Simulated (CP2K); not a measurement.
**C2H3BFNO (SMILES FCB1N=CO1): PM3**

Aim: the energy difference between two shapes of C2H3BFNO at PM3, from 2 runs. 

Program for the calculation: CP2K 2026.2.

5 further runs of the same task are left out: 5 set aside as unsound or not needed.

### Step 1. The system as given

C2H3BFNO has 9 atoms, charge 0, and is taken as a singlet. SMILES: `FCB1N=CO1`. Geometry: relaxed at GFN2-xTB. This is one conformer, not always the lowest.

Bond lengths: F1–C2 1.377 Å, C2–B3 1.575 Å, B3–N4 1.482 Å, N4–C5 1.283 Å, B3–O6 1.435 Å, C5–O6 1.362 Å, C2–H7 1.097 Å, C2–H8 1.097 Å, C5–H9 1.079 Å. Some angles: F1–C2–B3 114.3°, C2–B3–N4 131.8°, C2–B3–O6 130.7°, N4–B3–O6 93.9°, B3–N4–C5 77.2°, N4–C5–O6 107.3°, B3–O6–C5 76.5°, F1–C2–H7 106.6°, F1–C2–H8 106.5°, B3–C2–H7 111.2°.

### Step 2. The energy at PM3

molecule.xyz

```xyz
9

F     -0.979660    -1.945830     0.723110
C     -0.472910    -0.723270     1.103940
B      0.383010    -0.001320    -0.004070
N      0.774030     1.416820    -0.182810
C      0.569680     1.024590    -1.387470
O      0.605770    -0.336960    -1.380900
H     -1.330520    -0.109200     1.404840
H      0.129050    -0.902200     2.003240
H      0.321550     1.577380    -2.279880
```

qs.inp

```
&GLOBAL
  PROJECT_NAME qs
  RUN_TYPE ENERGY
  PRINT_LEVEL MEDIUM
&END

&FORCE_EVAL
  METHOD Quickstep
  &DFT
    CHARGE 0
    MULTIPLICITY 1
    &QS
      METHOD PM3
      EPS_DEFAULT 1.0E-10
      &SE
        &COULOMB
          CUTOFF [angstrom] 50
          RC_RANGE [angstrom] 0
        &END
        &EXCHANGE
          CUTOFF [angstrom] 50
          RC_RANGE [angstrom] 0
        &END
      &END
    &END
    &POISSON
      PERIODIC NONE
      POISSON_SOLVER ANALYTIC
    &END
    ! SCF settings
    &SCF
      SCF_GUESS ATOMIC
      EPS_SCF 1.0E-07
      MAX_SCF 50
      &OT ON
        MINIMIZER DIIS
        PRECONDITIONER FULL_SINGLE_INVERSE
      &END
      &OUTER_SCF
        EPS_SCF 1.0E-07
        MAX_SCF 5
      &END
    &END
    ! extra output
    &PRINT
      &MOMENTS
        PERIODIC F
        REFERENCE COM
        MAX_MOMENT 1
      &END
      &MO_CUBES
        NLUMO 1
        NHOMO -1
        WRITE_CUBE F
      &END
      &HIRSHFELD OFF
      &END
    &END
  &END
  ! structure
  &SUBSYS
    &CELL
      ABC [angstrom] 10.1 11.5 12.3
      PERIODIC NONE
    &END
    &TOPOLOGY
      COORD_FILE_NAME molecule.xyz
      COORD_FILE_FORMAT XYZ
      &CENTER_COORDINATES
      &END
    &END
  &END
&END
```

The run is started by

```bash
$ OMP_NUM_THREADS=1 cp2k.psmp -i qs.inp -o qs.out
```

Log:

```text
CP2K| version string:                                       CP2K version 2026.2
[...]
 GLOBAL| Method name                                                        CP2K
[...]
 GLOBAL| Run type                                                         ENERGY
[...]
                             - Atoms:                                          9
[...]
                             - Spherical basis functions:                     27
[...]
 Number of electrons:                                                         32
[...]
     1 OT DIIS     0.80E-01    0.0     0.29176636       -39.1807086969 -3.92E+01
[...]
    19 OT DIIS     0.80E-01    0.0     0.00000008       -45.4656234992 -1.67E-12
  *** SCF run converged in    19 steps ***
  Core-core repulsion energy [eV]:                           2467.46482810465795
  Core Hamiltonian energy [eV]:                             -2039.74704006186994
  Two-electron integral energy [eV]:                        -3329.80064271485207
  Electronic energy [eV]:                                   -3704.64736141929598
  Total energy [eV]:                                        -1237.18253331463825
  Atomic reference energy [eV]:                              1234.04835472671175
  Heat of formation [kcal/mol]:                               -72.27588096699272
[...]
 SE_DIPOLE| Moment [Debye]          0.25708236      -0.69874452       0.54360800
 SE_DIPOLE| Derivative [a.u.]       0.00000000       0.00000000       0.00000000
 *** WARNING in qs_scf_post_se.F:140 :: Printing of MO cube files not ***
 *** implemented for Semi-Empirical method.                           ***
 ENERGY| Total FORCE_EVAL ( QS ) energy [hartree]            -45.465623499208846
[...]
```

Wall time 0.81 s (1 thread of Arm Neoverse V1, shared host).

### Step 3. The distorted shape

molecule.xyz

```xyz
9

F     -0.963570    -1.936766     0.720285
C     -0.584059    -0.594629     1.206476
B      0.290264    -0.104183    -0.064481
N      0.796801     1.596182    -0.149331
C      0.561114     1.101445    -1.362972
O      0.637664    -0.414304    -1.439869
H     -1.351408    -0.034435     1.397095
H      0.123428    -0.870107     1.993810
H      0.402989     1.512103    -2.361195
```

molecule.inp

```
&FORCE_EVAL
   METHOD QS
   &DFT
      &QS
         METHOD PM3
         EPS_DEFAULT 1.0E-10
         &SE
            &COULOMB
               CUTOFF [angstrom] 50
               RC_RANGE [angstrom] 0
            &END
            &EXCHANGE
               CUTOFF [angstrom] 50
               RC_RANGE [angstrom] 0
            &END
         &END
      &END
      &POISSON
         PERIODIC NONE
         POISSON_SOLVER ANALYTIC
      &END
      # SCF settings
      &SCF
         SCF_GUESS ATOMIC
         EPS_SCF 1.0E-07
         MAX_SCF 50
         &OT
            MINIMIZER DIIS
            PRECONDITIONER FULL_SINGLE_INVERSE
         &END
         &OUTER_SCF
            EPS_SCF 1.0E-07
            MAX_SCF 5
         &END
      &END
      # extra output
      &PRINT
         &MOMENTS
            PERIODIC F
            REFERENCE COM
            MAX_MOMENT 1
         &END
         &MO_CUBES
            NLUMO 1
            NHOMO -1
            WRITE_CUBE F
         &END
         &HIRSHFELD OFF
         &END
      &END
   &END
   # atoms, cell and kinds
   &SUBSYS
      &CELL
         ABC 10.1 11.5 12.4
         PERIODIC NONE
      &END
      &TOPOLOGY
         COORD_FILE_NAME molecule.xyz
         COORD_FILE_FORMAT XYZ
         &CENTER_COORDINATES
         &END
      &END
   &END
&END
&GLOBAL
   PROJECT_NAME molecule
   RUN_TYPE ENERGY
   PRINT_LEVEL MEDIUM
&END
```

The run is started by

```bash
$ OMP_NUM_THREADS=1 cp2k.psmp -i molecule.inp -o molecule.out
```

Log:

```text
CP2K| version string:                                       CP2K version 2026.2
[...]
 GLOBAL| Method name                                                        CP2K
[...]
 GLOBAL| Run type                                                         ENERGY
[...]
                             - Atoms:                                          9
[...]
                             - Spherical basis functions:                     27
[...]
 Number of electrons:                                                         32
[...]
     1 OT DIIS     0.80E-01    0.0     0.29112222       -39.5011326116 -3.95E+01
[...]
    20 OT DIIS     0.80E-01    0.0     0.00000010       -45.3963697469 -6.54E-12
  *** SCF run converged in    20 steps ***
  Core-core repulsion energy [eV]:                           2389.65778557195881
  Core Hamiltonian energy [eV]:                             -2035.00466865760518
  Two-electron integral energy [eV]:                        -3179.90231958437653
  Electronic energy [eV]:                                   -3624.95582844979344
  Total energy [eV]:                                        -1235.29804287783440
  Atomic reference energy [eV]:                              1234.04835472671175
  Heat of formation [kcal/mol]:                               -28.81849566720447
[...]
 SE_DIPOLE| Moment [Debye]          0.51724739      -0.33835374       0.06986046
 SE_DIPOLE| Derivative [a.u.]       0.00000000       0.00000000       0.00000000
 *** WARNING in qs_scf_post_se.F:140 :: Printing of MO cube files not ***
 *** implemented for Semi-Empirical method.                           ***
 ENERGY| Total FORCE_EVAL ( QS ) energy [hartree]            -45.396369746928634
[...]
```

Run time: 0.83 s. Hardware: 1 thread of Arm Neoverse V1, shared host.

### Step 4. Results

Level: PM3.

```
                              quantity           value
             first shape: total energy    -45.46562 Eh
            first shape: dipole moment          0.92 D
        first shape: heat of formation  -72.3 kcal/mol
         distorted shape: total energy    -45.39637 Eh
        distorted shape: dipole moment          0.62 D
    distorted shape: heat of formation  -28.8 kcal/mol
energy change with the atoms displaced        1.884 eV
```

**Reading.** With the atoms displaced the energy rises by 1.88 eV (43 kcal/mol). The first shape isn't relaxed at this level, so the change isn't measured from a minimum.
